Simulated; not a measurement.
# CaTa4O2: a trial structure relaxed, part 2 of 3

Where does this trial cell of CaTa4O2 go when cell and atoms are let free?

DFT PBE, scalar-relativistic, plane waves, PAW. The steps go on from the part before.

**4. Coarse relaxation**

Contents of input.yaml:

```yaml
crystal:
  lattice:
    - [0.0, 3.77308744, 3.77308744]
    - [3.77308744, 0.0, 3.77308744]
    - [3.77308744, 3.77308744, 0.0]
  atoms:
    - { symbol: Ca, position: [0.75, 0.75, 0.75] }
    - { symbol: Ta, position: [0.36129181, 0.36129181, 0.36129181] }
    - { symbol: Ta, position: [0.36129181, 0.36129181, 0.91612457] }
    - { symbol: Ta, position: [0.36129181, 0.91612457, 0.36129181] }
    - { symbol: Ta, position: [0.91612457, 0.36129181, 0.36129181] }
    - { symbol: O, position: [0.0, 0.0, 0.0] }
    - { symbol: O, position: [0.25, 0.25, 0.25] }
basis:
  ecutwfc: 420
kpoints:
  mp_grid: { grid: [4, 4, 4] }
hamiltonian:
  xc: pbe
scf:
  occupations: { method: gaussian, width: 0.1 }
  lower_state_search: "off"
output:
  forces: true
  stress: true
  eigenvalues: true
relax:
  adjacent_minimum: "off"
  f_tol: 0.04
  max_steps: 70
  cell: { stress_tol: 0.4 }
```

The run is started by

```bash
> dft run input.yaml --threads 1 --pin off --max-ram 2560MiB --backend cpu --events-out ev --progress --plain --runs-dir out
```

Standard output:

```text
Warning: RAYON_NUM_THREADS=1 ignored (pool sized by the plan → 1); use --threads N
Engine: dft, x86_64-unknown-linux-gnu
Pseudopotentials: kind: paw
Pseudopotential: Ca, paw, valence charge 10, recommended cutoff 420 eV (normal), Ca.paw
Pseudopotential: Ta, paw, valence charge 13, recommended cutoff 420 eV (normal), Ta.paw
Pseudopotential: O, paw, valence charge 6, recommended cutoff 420 eV (normal), O.paw
Functional definition: PBE
  parameter kappa = 0.804
  parameter beta = 0.06672455060314922
  exchange = pbe_x(kappa = kappa, mu = beta*pi^2/3)
  correlation = pbe_c(beta = beta)
Crystal: 7 atoms, lattice volume = 107.429 Å³
Basis set: ecut = 420 eV, 2085 PW (Γ), exchange–correlation on 72×72×72 points (8 copies of the dense FFT grid, shifted against one another)
Bands: 45, of which v1, the nominal top of the filled ones, is band 37 counted from 1 (36 counted from 0)
Symmetry: 24 space group operations
Space group: F-43m (ITA 216), of the structure as read, at distance tolerance 4.8e-5 Å
k-points: 8 of 64 (time reversal used)
Non-local potential: Ca, projectors of the file, l = 0: 3, l = 1: 2, l = 2: 2
Non-local potential: Ta, projectors of the file, l = 0: 3, l = 1: 2, l = 2: 2, l = 3: 1
Non-local potential: O, projectors of the file, l = 0: 2, l = 1: 2, l = 2: 1
PAW form: soft (Blöchl's): semilocal exchange-correlation on the pseudo side does not see the compensation charge
PAW one-centre angular grid: Ca, 110 points (default); XC on 64 Gauss nodes
PAW one-centre angular grid: Ta, 590 points (default); XC on 64 Gauss nodes
PAW one-centre angular grid: O, 110 points (default); XC on 64 Gauss nodes
Initial density: superposition of atomic densities (neutral atoms: chi_scale 0, normalization atom), corrected by the library's trained network
Initial wavefunctions: pseudopotential atomic-orbital guess
Functional: x = pbe(κ = 0.804, μ = 0.2195149727645171), c = pbe(β = 0.06672455060314922)
SCF iter   1: F=—  HF=-42636.771646 eV  |F-HF|=—  |Δ(HF+E_count)|=         —  Δρ=8.85e-2  dr2=1.45e1  ethr=1.77e-3  ⟨swp⟩=8.1  Hψ=1622  notcnv=0
preconditioner: auto → Kerker (q_TF=auto, 2.564 Å⁻¹)  [metal: Δε(μ)=0.053 eV  Ē_g=10.156 eV  σ=0.100 eV  W_gap=0.29  n_scr=26 (ndim 8)  ℏωp=22.7 eV  f_vac=0.000  D(μ)=14.02/eV (n_scr^D=180)]
SCF iter   2: F=—  HF=-42635.210603 eV  |F-HF|=—  |Δ(HF+E_count)|=    1.56e0  Δρ=4.39e-2  dr2=4.19e0  ethr=1.77e-3  ⟨swp⟩=3.0  Hψ=772  notcnv=0  defer=17
SCF iter   3: F=—  HF=-42634.703888 eV  |F-HF|=—  |Δ(HF+E_count)|=   5.07e-1  Δρ=9.02e-3  dr2=2.19e-1  ethr=1.77e-3  ⟨swp⟩=3.0  Hψ=529  notcnv=0  defer=17
SCF iter   4: F=—  HF=-42634.678600 eV  |F-HF|=—  |Δ(HF+E_count)|=   2.53e-2  Δρ=2.28e-3  dr2=1.30e-2  ethr=2.96e-4  ⟨swp⟩=1.2  Hψ=426  notcnv=0  defer=17
SCF iter   5: F=—  HF=-42634.676843 eV  |F-HF|=—  |Δ(HF+E_count)|=   1.76e-3  Δρ=7.66e-4  dr2=5.80e-4  ethr=1.76e-5  ⟨swp⟩=2.0  Hψ=439  notcnv=0  defer=17
SCF iter   6: F=—  HF=-42634.676825 eV  |F-HF|=—  |Δ(HF+E_count)|=   1.86e-5  Δρ=1.94e-4  dr2=3.08e-5  ethr=7.84e-7  ⟨swp⟩=2.0  Hψ=466  notcnv=0  defer=17
SCF iter   7: F=—  HF=-42634.677089 eV  |F-HF|=—  |Δ(HF+E_count)|=   2.64e-4  Δρ=3.88e-5  dr2=1.20e-6  ethr=4.16e-8  ⟨swp⟩=2.0  Hψ=612  notcnv=0  defer=17
SCF iter   8: F=-42634.677089 eV  HF=-42634.677089 eV  |F-HF|=3.10e-9  |Δ(HF+E_count)|=   4.53e-8  Δρ=6.57e-6  dr2=4.65e-8  ethr=1.35e-10  ⟨swp⟩=12.2  Hψ=1842  notcnv=0
SCF 1 converged in 8 iterations: F = -42634.677089 eV  dr2 = 4.65e-8
relax step   1: F+E_penalty+E_count = -42634.67708868 eV  Δ(F+E_penalty+E_count) = +0.000e0 eV  max|allowed force component| = 3.051e1 eV/Å  Δτ_max = 0.0000 Å  P = +162.250 GPa  Ω = 107.429 Å³  (8 SCF iters, dr2 threshold 1.00e-7 eV, accepted)
Crystal: 7 atoms, lattice volume = 114.652 Å³
Basis set: ecut = 420 eV, 2229 PW (Γ), exchange–correlation on 72×72×72 points (8 copies of the dense FFT grid, shifted against one another)
Initial density: handed on by an earlier stage of this run
Initial wavefunctions: those handed on with the density
SCF iter   1: F=—  HF=-42669.218729 eV  |F-HF|=—  |Δ(HF+E_count)|=         —  Δρ=1.06e-1  dr2=2.16e1  ethr=3.10e-3  ⟨swp⟩=8.9  Hψ=1646  notcnv=0
preconditioner: auto → Resta (q_TF=auto, 2.536 Å⁻¹)  ε∞=6.6  [insulator: Δε(μ)=0.133 eV  Ē_g=9.273 eV  σ=0.100 eV  W_gap=0.63  n_scr=26 (ndim 8)  ℏωp=21.9 eV  f_vac=0.000  D(μ)=4.35/eV (n_scr^D=26)  ε∞_Penn≈6.6]
SCF iter   2: F=—  HF=-42664.959787 eV  |F-HF|=—  |Δ(HF+E_count)|=    4.26e0  Δρ=3.42e-2  dr2=3.18e0  ethr=3.10e-3  ⟨swp⟩=3.0  Hψ=819  notcnv=0  defer=14
preconditioner: auto → Kerker (q_TF=auto, 2.536 Å⁻¹)  [metal: Δε(μ)=0.016 eV  Ē_g=9.469 eV  σ=0.100 eV  W_gap=0.09  n_scr=26 (ndim 8)  ℏωp=21.9 eV  f_vac=0.000  D(μ)=6.66/eV (n_scr^D=58)]
SCF iter   3: F=—  HF=-42664.207628 eV  |F-HF|=—  |Δ(HF+E_count)|=   7.52e-1  Δρ=7.86e-3  dr2=1.55e-1  ethr=3.10e-3  ⟨swp⟩=2.9  Hψ=626  notcnv=0  defer=14
SCF iter   4: F=—  HF=-42664.172033 eV  |F-HF|=—  |Δ(HF+E_count)|=   3.56e-2  Δρ=2.42e-3  dr2=1.41e-2  ethr=2.10e-4  ⟨swp⟩=2.0  Hψ=547  notcnv=0  defer=14
SCF iter   5: F=—  HF=-42664.170205 eV  |F-HF|=—  |Δ(HF+E_count)|=   1.83e-3  Δρ=1.43e-3  dr2=3.90e-3  ethr=1.90e-5  ⟨swp⟩=2.0  Hψ=418  notcnv=0  defer=14
SCF iter   6: F=—  HF=-42664.169469 eV  |F-HF|=—  |Δ(HF+E_count)|=   7.36e-4  Δρ=3.78e-4  dr2=1.93e-4  ethr=5.26e-6  ⟨swp⟩=2.0  Hψ=429  notcnv=0  defer=14
SCF iter   7: F=—  HF=-42664.169885 eV  |F-HF|=—  |Δ(HF+E_count)|=   4.16e-4  Δρ=1.45e-4  dr2=4.81e-5  ethr=2.61e-7  ⟨swp⟩=2.0  Hψ=466  notcnv=0  defer=14
SCF iter   8: F=—  HF=-42664.169879 eV  |F-HF|=—  |Δ(HF+E_count)|=   6.47e-6  Δρ=2.14e-5  dr2=9.66e-7  ethr=6.50e-8  ⟨swp⟩=2.0  Hψ=397  notcnv=0  defer=14
SCF iter   9: F=-42664.169879 eV  HF=-42664.169879 eV  |F-HF|=8.69e-9  |Δ(HF+E_count)|=   3.32e-8  Δρ=3.95e-6  dr2=2.54e-8  ethr=9.46e-10  ⟨swp⟩=12.5  Hψ=1555  notcnv=0
SCF 2 converged in 9 iterations: F = -42664.169879 eV  dr2 = 2.54e-8
relax step   2: F+E_penalty+E_count = -42664.16987883 eV  Δ(F+E_penalty+E_count) = -2.949e1 eV  max|allowed force component| = 8.449e0 eV/Å  Δτ_max = 0.1985 Å  P = +64.013 GPa  Ω = 114.652 Å³  energy of the carried Pulay correction = -1.152e-2 eV  (9 SCF iters, dr2 threshold 7.00e-7 eV, accepted)
Crystal: 7 atoms, lattice volume = 131.983 Å³
Basis set: ecut = 420 eV, 2637 PW (Γ), exchange–correlation on 72×72×72 points (8 copies of the dense FFT grid, shifted against one another)
SCF iter   1: F=—  HF=-42670.807682 eV  |F-HF|=—  |Δ(HF+E_count)|=         —  Δρ=5.11e-2  dr2=5.58e0  ethr=3.10e-3  ⟨swp⟩=8.9  Hψ=1554  notcnv=0
preconditioner: auto → Resta (q_TF=auto, 2.477 Å⁻¹)  ε∞=11.1  [insulator: Δε(μ)=0.163 eV  Ē_g=5.762 eV  σ=0.100 eV  W_gap=0.64  n_scr=26 (ndim 8)  ℏωp=18.3 eV  f_vac=0.000  D(μ)=4.99/eV (n_scr^D=50)  ε∞_Penn≈11.1]
SCF iter   2: F=—  HF=-42670.219683 eV  |F-HF|=—  |Δ(HF+E_count)|=   5.88e-1  Δρ=1.77e-2  dr2=1.08e0  ethr=3.10e-3  ⟨swp⟩=2.0  Hψ=581  notcnv=0  defer=3
preconditioner: auto → Kerker (q_TF=auto, 2.477 Å⁻¹)  [metal: Δε(μ)=0.077 eV  Ē_g=5.702 eV  σ=0.100 eV  W_gap=0.41  n_scr=26 (ndim 8)  ℏωp=18.3 eV  f_vac=0.000  D(μ)=6.65/eV (n_scr^D=58)]
SCF iter   3: F=—  HF=-42670.084899 eV  |F-HF|=—  |Δ(HF+E_count)|=   1.35e-1  Δρ=6.59e-3  dr2=5.68e-2  ethr=1.45e-3  ⟨swp⟩=2.0  Hψ=388  notcnv=0  defer=7
SCF iter   4: F=—  HF=-42670.070416 eV  |F-HF|=—  |Δ(HF+E_count)|=   1.45e-2  Δρ=3.06e-3  dr2=3.03e-2  ethr=7.68e-5  ⟨swp⟩=2.0  Hψ=577  notcnv=0  defer=14
SCF iter   5: F=—  HF=-42670.065473 eV  |F-HF|=—  |Δ(HF+E_count)|=   4.94e-3  Δρ=9.50e-4  dr2=2.45e-3  ethr=4.10e-5  ⟨swp⟩=2.0  Hψ=386  notcnv=0  defer=14
SCF iter   6: F=—  HF=-42670.065292 eV  |F-HF|=—  |Δ(HF+E_count)|=   1.81e-4  Δρ=7.27e-4  dr2=1.06e-3  ethr=3.31e-6  ⟨swp⟩=2.0  Hψ=447  notcnv=0  defer=14
SCF iter   7: F=—  HF=-42670.065222 eV  |F-HF|=—  |Δ(HF+E_count)|=   6.92e-5  Δρ=1.53e-4  dr2=4.64e-5  ethr=1.43e-6  ⟨swp⟩=1.0  Hψ=346  notcnv=0  defer=14
SCF iter   8: F=—  HF=-42670.065782 eV  |F-HF|=—  |Δ(HF+E_count)|=   5.60e-4  Δρ=1.86e-5  dr2=3.12e-7  ethr=9.46e-10  ⟨swp⟩=10.1  Hψ=1715  notcnv=0
SCF iter   9: F=-42670.065782 eV  HF=-42670.065782 eV  |F-HF|=1.68e-7  |Δ(HF+E_count)|=   3.56e-8  Δρ=9.11e-6  dr2=1.91e-7  ethr=4.22e-10  ⟨swp⟩=2.0  Hψ=1187  notcnv=0
SCF 3 converged in 9 iterations: F = -42670.065782 eV  dr2 = 1.91e-7
relax step   3: F+E_penalty+E_count = -42670.06578188 eV  Δ(F+E_penalty+E_count) = -5.896e0 eV  max|allowed force component| = 4.592e0 eV/Å  Δτ_max = 0.0307 Å  P = +23.293 GPa  Ω = 131.983 Å³  energy of the carried Pulay correction = -3.633e-2 eV  (9 SCF iters, dr2 threshold 7.00e-7 eV, accepted)
[... 13 lines left out ...]
relax step   4: F+E_penalty+E_count = -42672.44552888 eV  Δ(F+E_penalty+E_count) = -2.380e0 eV  max|allowed force component| = 1.193e0 eV/Å  Δτ_max = 0.0780 Å  P = +9.408 GPa  Ω = 139.800 Å³  energy of the carried Pulay correction = -4.639e-2 eV  (7 SCF iters, dr2 threshold 7.00e-7 eV, accepted)
[... 12 lines left out ...]
relax step   5: F+E_penalty+E_count = -42672.82991072 eV  Δ(F+E_penalty+E_count) = -3.844e-1 eV  max|allowed force component| = 4.150e-1 eV/Å  Δτ_max = 0.0238 Å  P = +2.102 GPa  Ω = 147.006 Å³  energy of the carried Pulay correction = -5.514e-2 eV  (7 SCF iters, dr2 threshold 7.00e-7 eV, accepted)
[... 11 lines left out ...]
relax step   6: F+E_penalty+E_count = -42672.86742783 eV  Δ(F+E_penalty+E_count) = -3.752e-2 eV  max|allowed force component| = 1.566e-2 eV/Å  Δτ_max = 0.0152 Å  P = +0.054 GPa  Ω = 149.697 Å³  energy of the carried Pulay correction = -5.828e-2 eV  (6 SCF iters, dr2 threshold 7.00e-7 eV, accepted)
[... 13 lines left out ...]
relax step   7: F+E_penalty+E_count = -42673.16029924 eV  Δ(F+E_penalty+E_count) = -2.929e-1 eV  max|allowed force component| = 8.892e-3 eV/Å  Δτ_max = 0.0000 Å  P = +2.215 GPa  Ω = 149.697 Å³  stress off target by 2.22e0 GPa  SCF on the basis re-selected at this cell (its energy is not comparable with the rows above)  (7 SCF iters)
[... 12 lines left out ...]
relax step   8: F+E_penalty+E_count = -42673.17703935 eV  Δ(F+E_penalty+E_count) = -1.674e-2 eV  max|allowed force component| = 3.152e-2 eV/Å  Δτ_max = 0.0010 Å  P = +0.051 GPa  Ω = 152.602 Å³  energy of the carried Pulay correction = -3.590e-3 eV  (6 SCF iters, dr2 threshold 7.00e-7 eV, accepted)
Basis set: ecut = 420 eV, 2975 PW (Γ), exchange–correlation on 90×90×90 points (8 copies of the dense FFT grid, shifted against one another)
iter 1 solved again at ethr=3.45e-7 eV; its pass at ethr=3.10e-3 eV (dr2=2.55e-4 eV) is discarded
SCF iter   1: F=—  HF=-42673.180182 eV  |F-HF|=—  |Δ(HF+E_count)|=         —  Δρ=2.13e-4  dr2=4.81e-6  ethr=3.45e-7  ⟨swp⟩=3.0  Hψ=2409  notcnv=0
preconditioner: auto → Kerker (q_TF=auto, 2.418 Å⁻¹)  [metal: Δε(μ)=0.092 eV  Ē_g=4.971 eV  σ=0.100 eV  W_gap=0.48  n_scr=26 (ndim 8)  ℏωp=17.0 eV  f_vac=0.000  D(μ)=5.80/eV (n_scr^D=58)]
SCF iter   2: F=—  HF=-42673.180742 eV  |F-HF|=—  |Δ(HF+E_count)|=   5.60e-4  Δρ=1.05e-4  dr2=7.91e-7  ethr=6.50e-9  ⟨swp⟩=2.0  Hψ=482  notcnv=0
SCF iter   3: F=—  HF=-42673.180868 eV  |F-HF|=—  |Δ(HF+E_count)|=   1.25e-4  Δρ=1.88e-5  dr2=8.16e-8  ethr=1.07e-9  ⟨swp⟩=2.0  Hψ=493  notcnv=0
SCF iter   4: F=—  HF=-42673.180871 eV  |F-HF|=—  |Δ(HF+E_count)|=   3.59e-6  Δρ=2.02e-6  dr2=9.93e-9  ethr=1.10e-10  ⟨swp⟩=2.0  Hψ=493  notcnv=0
iter 5 did not close the SCF: its close was put off for the readings that it lacked (scf_convergence_deferred on its scf_iter line)
SCF iter   5: F=-42673.180871 eV  HF=-42673.180871 eV  |F-HF|=2.18e-11  |Δ(HF+E_count)|=   3.54e-9  Δρ=7.83e-7  dr2=1.89e-9  ethr=1.34e-11  ⟨swp⟩=2.0  Hψ=484  notcnv=0
SCF iter   6: F=-42673.180871 eV  HF=-42673.180871 eV  |F-HF|=1.46e-11  |Δ(HF+E_count)|=  4.51e-10  Δρ=1.75e-7  dr2=4.95e-11  ethr=2.55e-12  ⟨swp⟩=2.9  Hψ=1269  notcnv=0
SCF 9 converged in 6 iterations: F = -42673.180871 eV  dr2 = 4.95e-11
relax step   9: F+E_penalty+E_count = -42673.18087113 eV  Δ(F+E_penalty+E_count) = -3.832e-3 eV  max|allowed force component| = 3.183e-2 eV/Å  Δτ_max = 0.0000 Å  P = +0.062 GPa  Ω = 152.602 Å³  stress off target by 6.21e-2 GPa  SCF on the basis re-selected at this cell (its energy is not comparable with the rows above)  (6 SCF iters)
basis re-selected at this cell: Δ(F+E_penalty+E_count) = -3.832e-3 eV, ΔP = +0.011 GPa vs the last step (what re-selecting the basis moved, of the pressure what is left beyond the Pulay correction that the steps carried, after the strain that the cell walked since its last selection, with what the two solves' SCF thresholds leave and, on support functions, any second-order correction that the steps lacked; it is no measure of the basis error at this ecutwfc). The dense FFT grid was sized anew with the basis: this SCF ran on 45×45×45 points, the steps before it on 40×40×40, so part of this shift can come from that change (see relax.cell in the input reference). This SCF's stress stands 6.21e-2 GPa from its target on what of the cell is left free (relax.cell.stress_tol is 4.00e-1 GPa) and its largest allowed force component is 3.18e-2 eV/Å (relax.f_tol is 4.00e-2 eV/Å): within both
SCF converged after 6 iterations
Free energy (F): -42673.180871 eV
Harris-Foulkes:  -42673.180871 eV  (|F-HF|=1.46e-11)
Internal energy: -42673.151839 eV  (E = F + TS)
E sigma→0 (E₀):  -42673.166355 eV
Entropy (-TS):   -0.029033 eV (-4.148 meV/atom)
Fermi energy:    10.080400 eV
--- Per-component energies (eV) ---
  E_band       = -985.286310
  E_kinetic    = 2076.306749
  E_local      = -5463.956530  (includes V_loc(G=0)·N_el)
  E_nonlocal   = 220.758524
  E_hartree    = 1963.989814
  E_xc         = -1148.870089
  E_vxc        = -1162.472341  (∫ρ·V_xc dr)
  E_paw        = -34758.637720  (= ΣΔE_a)
  E_vpaw       = -583.907703  (= ΣTr[D̂ρ^β])
  E_aug_tail   = 0.005348  (compensation charges beyond the density's cutoff)
  E_ewald      = -5562.747934
  E_smearing   = -0.029033  (= −TS)
  E_closure    = 0.000000  (closes the sum)
  Σ components = -42673.180871   (vs F -42673.180871, Δ=0.00e0)
--- Forces (eV/Å), atoms counted from 1 ---
  atom   1  Ca     0.00000000     0.00000000     0.00000000
  atom   2  Ta     0.03183399     0.03183399     0.03183399
  atom   3  Ta    -0.03183399    -0.03183399     0.03183399
  atom   4  Ta    -0.03183399     0.03183399    -0.03183399
  atom   5  Ta     0.03183399    -0.03183399    -0.03183399
  atom   6  O     -0.00000000    -0.00000000     0.00000000
  atom   7  O     -0.00000000     0.00000000     0.00000000
  max |Σ_I F_I| component: 6.94e-17 eV/Å
--- Stress (GPa, compression-positive) ---
        0.062066       0.000000       0.000000
        0.000000       0.062066      -0.000000
        0.000000      -0.000000       0.062066
  P = ⅓ Tr σ = 0.0621 GPa (0.621 kbar)
--- Band table (eV; the first three rows and the last of 8) ---
  k-point 0: bands = ["-57.7891", "-57.6778", "-57.6778", "-57.6778", "-30.2697", "-25.2441", "-24.5710", "-24.5710", "-24.5710", "-24.4049", "-24.4049", "-23.9949", "-23.9949", "-23.9949", "-23.8335", "-23.8335", "-23.8335", "-11.2879", "-11.2879", "-11.2879", "-11.0345", "-5.6895", "2.4177", "2.4177", "2.4177", "5.6115", "7.9057", "7.9057", "7.9057", "8.4241", "8.8429", "8.8429", "8.8795", "8.8795", "8.8795", "9.6385", "9.6385", "9.6385", "12.5127", "12.5127", "12.9130", "12.9130", "12.9130", "12.9976", "12.9976"]
  k-point 1: bands = ["-57.7858", "-57.6810", "-57.6778", "-57.6778", "-30.2698", "-25.1591", "-24.5645", "-24.5492", "-24.5492", "-24.3938", "-24.3938", "-24.0202", "-24.0202", "-23.9948", "-23.9492", "-23.8444", "-23.8444", "-11.2896", "-11.2878", "-11.2878", "-10.9682", "-5.6876", "2.3100", "2.5046", "2.5046", "5.9435", "7.9962", "8.0860", "8.0860", "8.3552", "8.6649", "8.6649", "8.8274", "9.1259", "9.1259", "9.6109", "9.6394", "9.6394", "11.5471", "11.7085", "11.7085", "12.2750", "12.2750", "12.8469", "13.0227"]
  k-point 2: bands = ["-57.7824", "-57.6846", "-57.6778", "-57.6778", "-30.2699", "-25.0580", "-24.5508", "-24.5285", "-24.5285", "-24.3759", "-24.3759", "-24.0881", "-24.0536", "-24.0536", "-23.9948", "-23.8532", "-23.8532", "-11.2910", "-11.2876", "-11.2876", "-10.9018", "-5.6857", "2.2040", "2.5945", "2.5945", "6.4579", "7.7578", "8.2941", "8.2941", "8.3242", "8.5436", "8.5436", "9.0024", "9.1913", "9.1913", "9.5176", "10.1937", "10.1937", "10.5814", "10.5919", "10.5919", "11.8770", "11.8770", "12.7835", "13.0247"]
  k-point 7: bands = ["-57.7800", "-57.6870", "-57.6778", "-57.6778", "-30.2699", "-24.9517", "-24.6247", "-24.5108", "-24.4798", "-24.3948", "-24.3651", "-24.1037", "-24.0580", "-24.0317", "-24.0305", "-23.8935", "-23.8902", "-11.2896", "-11.2883", "-11.2882", "-10.8578", "-5.6847", "2.0579", "2.6890", "2.7328", "7.3272", "7.3778", "7.6291", "8.3285", "8.4782", "8.4885", "8.7224", "8.8863", "9.0786", "9.5839", "9.6964", "9.7002", "10.4730", "10.6314", "10.7063", "10.8322", "11.5439", "11.6975", "11.8815", "12.6407"]
--- Relaxed structure (7 steps of the walk, 7 accepted, 2 SCFs on fresh bases) ---
  F+E_penalty+E_count = -42673.18087113 eV   max|allowed force component| = 3.183e-2 eV/Å   (the final SCF, on the basis selected at the relaxed cell)
  cell:  # Å, volume = 152.6018 Å³
    - [-6.211423147880387e-33, 4.2414065422231, 4.2414065422231]
    - [4.2414065422231, 8.868420757188433e-33, 4.2414065422231]
    - [4.2414065422231, 4.2414065422231, 3.97049306861185e-33]
  atoms:
    - { symbol: Ca, position: [0.75, 0.75, 0.75] }
    - { symbol: Ta, position: [0.38786088122110346, 0.38786088122110346, 0.38786088122110346] }
    - { symbol: Ta, position: [0.38786088122110346, 0.38786088122110346, 0.8364173563366895] }
    - { symbol: Ta, position: [0.38786088122110346, 0.8364173563366895, 0.3878608812211035] }
    - { symbol: Ta, position: [0.8364173563366895, 0.38786088122110346, 0.3878608812211035] }
    - { symbol: O, position: [-3.2840166490450884e-18, 1.247926326637133e-18, -1.3136066596180443e-19] }
    - { symbol: O, position: [0.25, 0.25, 0.25] }
```

It took 20 s on 1 thread of AMD EPYC 9R14 (Zen 4), shared host; peak memory 0.46 GiB.

Relaxation path:

| step | E - E(step 1) (eV/cell) | largest force component (eV/Å) | pressure (GPa) | volume (Å³) |
| --- | --- | --- | --- | --- |
| 1 | 0.0000 | 30.5142 | 162.25 | 107.43 |
| 2 | -29.4928 | 8.4486 | 64.01 | 114.65 |
| 3 | -35.3887 | 4.5919 | 23.29 | 131.98 |
| 4 | -37.7684 | 1.1929 | 9.41 | 139.80 |
| 5 | -38.1528 | 0.4150 | 2.10 | 147.01 |
| 6 | -38.1903 | 0.0157 | 0.05 | 149.70 |
| 7 | -38.4832 | 0.0089 | 2.22 | 149.70 |
| 8 | -38.5000 | 0.0315 | 0.05 | 152.60 |
| 9 | -38.5038 | 0.0318 | 0.06 | 152.60 |

Step 1 is the start. Steps 7, 9 each repeat the geometry before them on a plane-wave basis chosen anew, so the energy can jump there without any move.

Lengths and angles in the start's conventional setting:

|  | before | after | change |
| --- | --- | --- | --- |
| a (Å) | 7.546 | 8.483 | +12.4 % |
| b (Å) | 7.546 | 8.483 | +12.4 % |
| c (Å) | 7.546 | 8.483 | +12.4 % |
| volume (Å³/atom) | 15.35 | 21.80 | +42.0 % |
| shortest distance (Å) | 1.455 | 2.026 | +39.2 % |
| space group (0.01 Å) | F-43m | F-43m | same |

The run keeps the 24 symmetry operations of the start, so it could not have lowered the symmetry.

[end of part 2 of 3]
